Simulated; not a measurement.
# ClFH2O2Si: molecular dynamics, part 2 of 2

Aim: follow the molecule's vibrations and see whether its bonds hold. The start is relaxed first. Runs: 131 steps of 0.5 fs at constant energy, with velocities drawn for 200 K; 166 steps of 0.5 fs at constant energy, with velocities drawn for 1000 K; 166 steps of 0.25 fs at constant energy, with velocities drawn for 1500 K. SMILES of the start: O[Si](O)(F)Cl.

UKS PBE/STO-3G. The steps go on from the part before.

### 10 Positions and forces

Extended XYZ, with forces in eV/Å:

```xyz
7
time_fs=10.5 T=496 dE=0.3282
O    -0.591   -0.229    1.483   -0.501   -3.583    0.324
Si   -0.012    0.103   -0.003    2.658   -0.255   -1.786
O     0.924   -1.335   -0.483   -0.929    1.415    2.226
F     0.996    1.386    0.316   -0.262   -0.186   -0.529
Cl   -1.277    0.656   -1.659   -0.065   -0.036    0.171
H    -0.822    0.580    1.966   -0.674    2.631    1.273
H     0.812   -1.350   -1.478   -0.227    0.015   -1.680
7
time_fs=21.0 T=464 dE=0.3513
O    -0.566   -0.252    1.583    0.678   -2.156   -2.439
Si    0.008    0.088   -0.067   -0.180   -0.707    2.359
O     0.918   -1.300   -0.422   -0.663   -0.059    2.783
F     0.976    1.341    0.315    0.401    0.802   -0.522
Cl   -1.296    0.681   -1.679    0.075   -0.082    0.171
H    -0.875    0.659    1.809   -0.915    2.309    0.977
H     1.049   -1.234   -1.383    0.604   -0.108   -3.330
7
time_fs=31.0 T=370 dE=0.4099
O    -0.562   -0.272    1.603    0.709   -1.436   -2.507
Si    0.024    0.066   -0.066   -1.417    0.649    2.209
O     0.910   -1.277   -0.388   -0.445   -1.525    2.352
F     0.974    1.335    0.287    0.480    0.873   -0.430
Cl   -1.311    0.702   -1.692    0.389   -0.285    0.580
H    -0.942    0.632    1.815   -0.737    1.537    0.591
H     1.297   -1.251   -1.279    1.020    0.188   -2.796
7
time_fs=41.5 T=753 dE=0.1594
O    -0.565   -0.291    1.518   -1.096   -0.443    1.351
Si    0.000    0.071   -0.001    1.152    0.663   -1.513
O     0.942   -1.344   -0.369   -0.492    0.556   -0.027
F     0.995    1.371    0.234   -0.161   -0.050   -0.358
Cl   -1.316    0.716   -1.689    0.533   -0.433    0.936
H    -1.038    0.535    1.931    0.250   -0.277   -0.501
H     1.406   -1.099   -1.265   -0.186   -0.016    0.110
7
time_fs=52.0 T=569 dE=0.2820
O    -0.621   -0.355    1.488   -2.026    1.731    1.946
Si    0.011    0.096    0.018    1.450   -0.559   -1.837
O     0.945   -1.381   -0.350   -0.119    2.433   -1.580
F     1.009    1.408    0.163   -0.237   -0.240   -0.017
Cl   -1.306    0.718   -1.659    0.426   -0.373    0.822
H    -1.148    0.529    1.852    1.063   -1.902   -0.721
H     1.412   -0.984   -1.250   -0.557   -1.091    1.387
7
time_fs=62.0 T=553 dE=0.2934
O    -0.719   -0.416    1.509   -0.618    2.489   -0.690
Si    0.065    0.101   -0.016   -1.090    0.148    0.970
O     0.899   -1.317   -0.341    1.736   -0.959   -1.757
F     1.013    1.434    0.093    0.165    0.048    0.249
Cl   -1.285    0.709   -1.608    0.021   -0.206    0.241
H    -1.302    0.472    1.821    1.414   -1.934   -0.930
H     1.525   -1.253   -1.231   -1.628    0.413    1.916
7
time_fs=72.5 T=539 dE=0.3020
O    -0.779   -0.441    1.444   -0.424    2.405   -0.736
Si    0.086    0.103   -0.015   -1.589    1.318    1.651
O     0.871   -1.296   -0.329    2.595   -1.781   -2.471
F     1.024    1.460    0.034    0.105   -0.265    0.388
Cl   -1.263    0.694   -1.548   -0.528    0.021   -0.441
H    -1.411    0.424    1.663    1.229   -1.638   -0.442
H     1.465   -1.183   -1.236   -1.389   -0.060    2.049
7
time_fs=83.0 T=607 dE=0.2546
O    -0.799   -0.413    1.312   -1.410    0.066    2.203
Si    0.064    0.131    0.038    2.149   -0.528   -1.895
O     0.905   -1.359   -0.341    0.214    1.612   -0.882
F     1.040    1.472   -0.004   -0.043   -0.437    0.584
Cl   -1.256    0.679   -1.501   -0.884    0.233   -0.900
H    -1.495    0.324    1.528    0.195   -0.308    0.082
H     1.387   -1.032   -1.230   -0.221   -0.638    0.808
```

On run 2: The temperature starts at 1000 K and averages 613 K in the second half, where it ranges from 313 to 918 K. The total energy strays from its start by at most 0.84 meV/atom, 1.6 % of the mean kinetic energy, so a step of 0.5 fs is short enough over this time. No bond forms or breaks.

### 11 Run 3

166 steps of 0.25 fs at constant energy, with velocities drawn for 1500 K, starting from the last frame of an earlier run, with new velocities.

The input, input.yaml:

```yaml
crystal:
  periodic: [false, false, false]
  atoms:
    - { symbol: O, position_ang: [-0.799491, -0.412762, 1.311461] }
    - { symbol: Si, position_ang: [0.06423, 0.131366, 0.037801] }
    - { symbol: O, position_ang: [0.90466, -1.358653, -0.341446] }
    - { symbol: F, position_ang: [1.040535, 1.471808, -0.004004] }
    - { symbol: Cl, position_ang: [-1.255707, 0.679241, -1.500888] }
    - { symbol: H, position_ang: [-1.494954, 0.324237, 1.527546] }
    - { symbol: H, position_ang: [1.3869, -1.031936, -1.229799] }
magnetization:
  spin_polarized: true
basis:
  gaussian: { orbitals: STO-3G }
hamiltonian:
  xc: pbe
md:
  timestep: 0.25
  n_steps: 166
  ensemble: nve
  temperature: 1500.0
  initial_velocities: maxwell_boltzmann
  seed: 568996
```

Launch:

```bash
dft run input.yaml --threads 1 --pin off --max-ram 2048MiB --backend cpu --events-out ev --progress --plain --runs-dir out
```

The log of the run, shortened:

```text
Warning: RAYON_NUM_THREADS=1 ignored (pool sized by the plan → 1); use --threads N
[...]
Functional definition: PBE
[...]
486 factors; integrals over basis functions are off by at most 9.0e-6 eV
[...]
mean field -26905.07236780 eV, -988.7431726035 hartree, gradient 2.0e-5 eV, S^2 0.000000; 0 other end points of the search recorded, 0 dependent functions left out
[...]
reference -26905.07238598 eV, -988.7431732717 hartree; 29, 29 occupied and 6, 6 virtual orbitals, 486 factors
md step     0: t =     0.00 fs  T =  1500.0 K  F+E_penalty+E_count = -26905.07236780 eV  E_kin = 0.969450 eV  conserved = -26904.10291780 eV  (24 SCF iters)
[...]
md step    21: t =     5.25 fs  T =  1334.6 K  F+E_penalty+E_count = -26904.96532433 eV  E_kin = 0.862529 eV  conserved = -26904.10279522 eV  (28 SCF iters)
[...]
md step    42: t =    10.50 fs  T =  1439.2 K  F+E_penalty+E_count = -26905.03263110 eV  E_kin = 0.930139 eV  conserved = -26904.10249256 eV  (27 SCF iters)
[...]
md step    63: t =    15.75 fs  T =  1424.1 K  F+E_penalty+E_count = -26905.02279642 eV  E_kin = 0.920407 eV  conserved = -26904.10238902 eV  (27 SCF iters)
[...]
md step    82: t =    20.50 fs  T =   970.2 K  F+E_penalty+E_count = -26904.72909387 eV  E_kin = 0.627009 eV  conserved = -26904.10208467 eV  (23 SCF iters)
md step    83: t =    20.75 fs  T =   944.5 K  F+E_penalty+E_count = -26904.71247144 eV  E_kin = 0.610442 eV  conserved = -26904.10202924 eV  (23 SCF iters)
```

### 12 More of the same log: dynamics from the last frame of an earlier run

Output, continued, shortened:

```text
md step    84: t =    21.00 fs  T =   931.1 K  F+E_penalty+E_count = -26904.70380242 eV  E_kin = 0.601785 eV  conserved = -26904.10201694 eV  (23 SCF iters)
[...]
md step   104: t =    26.00 fs  T =  1229.3 K  F+E_penalty+E_count = -26904.89673999 eV  E_kin = 0.794497 eV  conserved = -26904.10224339 eV  (28 SCF iters)
[...]
md step   124: t =    31.00 fs  T =  1103.0 K  F+E_penalty+E_count = -26904.81522348 eV  E_kin = 0.712899 eV  conserved = -26904.10232437 eV  (24 SCF iters)
[...]
md step   144: t =    36.00 fs  T =   698.6 K  F+E_penalty+E_count = -26904.55364316 eV  E_kin = 0.451522 eV  conserved = -26904.10212079 eV  (22 SCF iters)
[...]
md step   164: t =    41.00 fs  T =  1146.6 K  F+E_penalty+E_count = -26904.84356116 eV  E_kin = 0.741034 eV  conserved = -26904.10252731 eV  (22 SCF iters)
[...]
md step   165: t =    41.25 fs  T =  1179.2 K  F+E_penalty+E_count = -26904.86471334 eV  E_kin = 0.762122 eV  conserved = -26904.10259183 eV  (28 SCF iters)
[...]
md step   166: t =    41.50 fs  T =  1210.5 K  F+E_penalty+E_count = -26904.88501027 eV  E_kin = 0.782358 eV  conserved = -26904.10265264 eV  (26 SCF iters)
Total energy: -26904.88502835 eV, -988.7362880057 hartree
Atom 0 at    -0.883169    -0.073427     1.284909 Å, force    -0.085158    -0.053973     0.930362 eV/Å
Atom 1 at     0.084134     0.179187    -0.067108 Å, force     1.179642    -0.574831    -0.589045 eV/Å
Atom 2 at     1.108362    -1.201597    -0.496503 Å, force     1.217466     2.096745     0.517414 eV/Å
Atom 3 at     1.364405     1.197262     0.354727 Å, force    -1.194075    -0.289354    -0.332902 eV/Å
Atom 4 at    -1.510137     0.574888    -1.537391 Å, force     0.790897     0.028830     0.101387 eV/Å
Atom 5 at    -1.771414    -0.431212     0.909800 Å, force    -0.031894     0.107923    -0.068304 eV/Å
Atom 6 at     2.047550    -0.643079    -0.284030 Å, force    -1.876878    -1.315341    -0.558913 eV/Å
Dipole moment:     0.306957    -0.018045     0.301402 e Å
```

It took 6.9 min on 1 thread of Intel Xeon Platinum 8488C (Sapphire Rapids), shared host; peak memory 0.12 GiB.

### 13 The trajectory

One step in 12; energies are changes from step 0:

```csv
time (fs),T (K),potential energy change (meV/atom),total energy change (meV/atom)
0.0,1500,0.0,0.00
3.0,1294,19.1,0.09
6.0,1243,23.8,0.08
9.0,1485,1.3,-0.01
12.0,1414,8.0,0.10
15.0,1559,-5.4,0.00
18.0,1337,15.0,0.00
21.0,931,52.7,0.13
24.0,1167,30.8,0.02
27.0,1406,8.7,0.00
30.0,1168,30.7,0.09
33.0,1064,40.2,0.00
36.0,699,74.1,0.11
39.0,998,46.4,0.07
41.5,1211,26.8,0.04
```

time (fs), T (K) and a bar:
```
      0.0       1500 ##########################
      1.8       1312 ####################
      3.5       1330 #####################
      5.5       1306 ####################
      7.2       1214 #################
      9.0       1485 ##########################
     10.8       1418 ########################
     12.8       1503 ##########################
     14.5       1616 ##############################
     16.2       1347 #####################
     18.0       1337 #####################
     19.8       1102 #############
     21.8        962 #########
     23.5       1161 ###############
     25.2       1148 ###############
     27.0       1406 #######################
     28.8       1374 ######################
     30.8       1108 #############
     32.5       1106 #############
     34.2        822 ####
     36.0        699 
     38.0        984 #########
     39.8       1017 ##########
     41.5       1211 #################
```

### 14 Snapshots as a file

Extended XYZ, with forces in eV/Å:

```xyz
7
time_fs=5.2 T=1335 dE=0.1070
O    -0.815   -0.380    1.298   -1.393    0.004    1.946
Si    0.106    0.138    0.033   -1.623   -0.376   -0.681
O     0.901   -1.321   -0.344    0.221    0.836   -0.079
F     1.085    1.427    0.035    0.650    0.551    0.356
Cl   -1.300    0.665   -1.512   -0.075    0.133   -0.245
H    -1.692    0.175    1.435    1.071   -0.203   -0.441
H     1.432   -0.828   -1.075    1.151   -0.945   -0.856
7
time_fs=10.5 T=1439 dE=0.0397
O    -0.844   -0.353    1.313    1.675   -0.735    0.771
Si    0.135    0.141    0.021   -3.532    0.240   -0.255
O     0.905   -1.270   -0.354    2.995   -0.315   -1.888
F     1.138    1.389    0.079    0.879    1.037    0.289
Cl   -1.346    0.652   -1.526    0.450    0.076    0.254
H    -1.749    0.068    1.270   -1.037    0.906   -0.458
H     1.693   -0.882   -1.008   -1.429   -1.210    1.287
7
time_fs=15.5 T=1471 dE=0.0193
O    -0.863   -0.331    1.341   -1.269    1.072   -0.860
Si    0.134    0.145    0.006   -1.742    0.162   -0.463
O     0.941   -1.230   -0.381   -1.183   -1.901    0.882
F     1.199    1.365    0.125    0.225    0.578    0.198
Cl   -1.386    0.639   -1.537    0.674    0.014    0.530
H    -1.817    0.063    1.012    1.644   -0.693    0.686
H     1.804   -1.113   -0.840    1.651    0.768   -0.973
7
time_fs=20.8 T=945 dE=0.3599
O    -0.888   -0.296    1.358    2.074    0.323   -0.831
Si    0.117    0.152   -0.012    0.969    0.378    0.105
O     0.979   -1.215   -0.407    1.821   -1.873   -0.586
F     1.266    1.348    0.175   -0.853   -0.220    0.021
Cl   -1.424    0.627   -1.545    0.728   -0.051    0.628
H    -1.716   -0.024    0.859   -2.201    0.224   -0.014
H     2.021   -1.229   -0.710   -2.538    1.220    0.678
7
time_fs=26.0 T=1229 dE=0.1756
O    -0.899   -0.251    1.355   -1.011    0.694   -2.027
Si    0.108    0.162   -0.030    1.112    0.119    0.394
O     1.022   -1.228   -0.435   -3.112   -0.871    0.272
F     1.321    1.328    0.226   -1.468   -0.806   -0.206
Cl   -1.456    0.614   -1.548    0.881   -0.072    0.575
H    -1.848   -0.136    0.838    1.395   -0.250    1.239
H     1.984   -1.045   -0.529    2.203    1.187   -0.246
7
time_fs=31.0 T=1103 dE=0.2571
O    -0.910   -0.199    1.328    2.445    0.464    0.347
Si    0.107    0.172   -0.044   -0.692   -0.241    0.480
O     1.046   -1.248   -0.460    2.191    2.415    0.353
F     1.355    1.299    0.272   -1.566   -1.051   -0.318
Cl   -1.480    0.601   -1.547    0.975    0.010    0.441
H    -1.856   -0.282    1.008   -1.155    0.084   -0.937
H     2.027   -0.699   -0.385   -2.199   -1.681   -0.366
7
time_fs=36.2 T=735 dE=0.4951
O    -0.901   -0.138    1.300   -0.105    0.040    0.691
Si    0.101    0.180   -0.055   -1.469   -1.056   -0.217
O     1.086   -1.240   -0.481   -2.477    1.161    0.179
F     1.369    1.254    0.316   -1.401   -0.907   -0.353
Cl   -1.499    0.588   -1.543    0.965    0.079    0.261
H    -1.891   -0.389    1.043    1.329    0.476   -0.535
H     1.834   -0.595   -0.300    3.159    0.206   -0.025
7
time_fs=41.5 T=1211 dE=0.1874
O    -0.883   -0.073    1.285   -0.085   -0.054    0.930
Si    0.084    0.179   -0.067    1.180   -0.575   -0.589
O     1.108   -1.202   -0.496    1.218    2.097    0.517
F     1.364    1.197    0.355   -1.194   -0.289   -0.333
Cl   -1.510    0.575   -1.537    0.791    0.029    0.101
H    -1.771   -0.431    0.910   -0.032    0.108   -0.068
H     2.048   -0.643   -0.284   -1.877   -1.315   -0.559
```

Reading of run 3. The temperature starts at 1500 K and averages 1075 K in the second half, where it ranges from 662 to 1463 K. The total energy strays from its start by at most 0.14 meV/atom, 0.1 % of the mean kinetic energy, so a step of 0.25 fs is short enough over this time. The bonds all hold.

### 15 Results

What follows sums up all 2 parts.

| quantity | value |
| --- | --- |
| relaxation of the start | 5 moves, 0.523 eV lower |
| run 1: length | 131 steps of 0.5 fs |
| run 1: temperature, first and last step | 200 and 103 K |
| run 1: temperature, second half | mean 99 K, from 60 to 144 K |
| run 1: potential energy, second half | +9 meV/atom from this run's first step |
| run 1: largest change of the total energy | 0.06 meV/atom |
| run 1: bonds formed or broken | 0 |
| run 2: length | 166 steps of 0.5 fs |
| run 2: temperature, first and last step | 1000 and 607 K |
| run 2: temperature, second half | mean 613 K, from 313 to 918 K |
| run 2: potential energy, second half | +36 meV/atom from this run's first step |
| run 2: largest change of the total energy | 0.84 meV/atom |
| run 2: bonds formed or broken | 0 |
| run 3: length | 166 steps of 0.25 fs |
| run 3: temperature, first and last step | 1500 and 1211 K |
| run 3: temperature, second half | mean 1075 K, from 662 to 1463 K |
| run 3: potential energy, second half | +39 meV/atom from this run's first step |
| run 3: largest change of the total energy | 0.14 meV/atom |
| run 3: bonds formed or broken | 0 |

In words: Mean temperatures of the second halves: 99 K, 613 K, 1075 K. No bond formed or broke in any run. 42 fs on 7 atoms is far too short and small for converged averages. The nuclei move classically, without zero-point motion, which matters most for hydrogen. The basis is very small, so the numbers are rough.
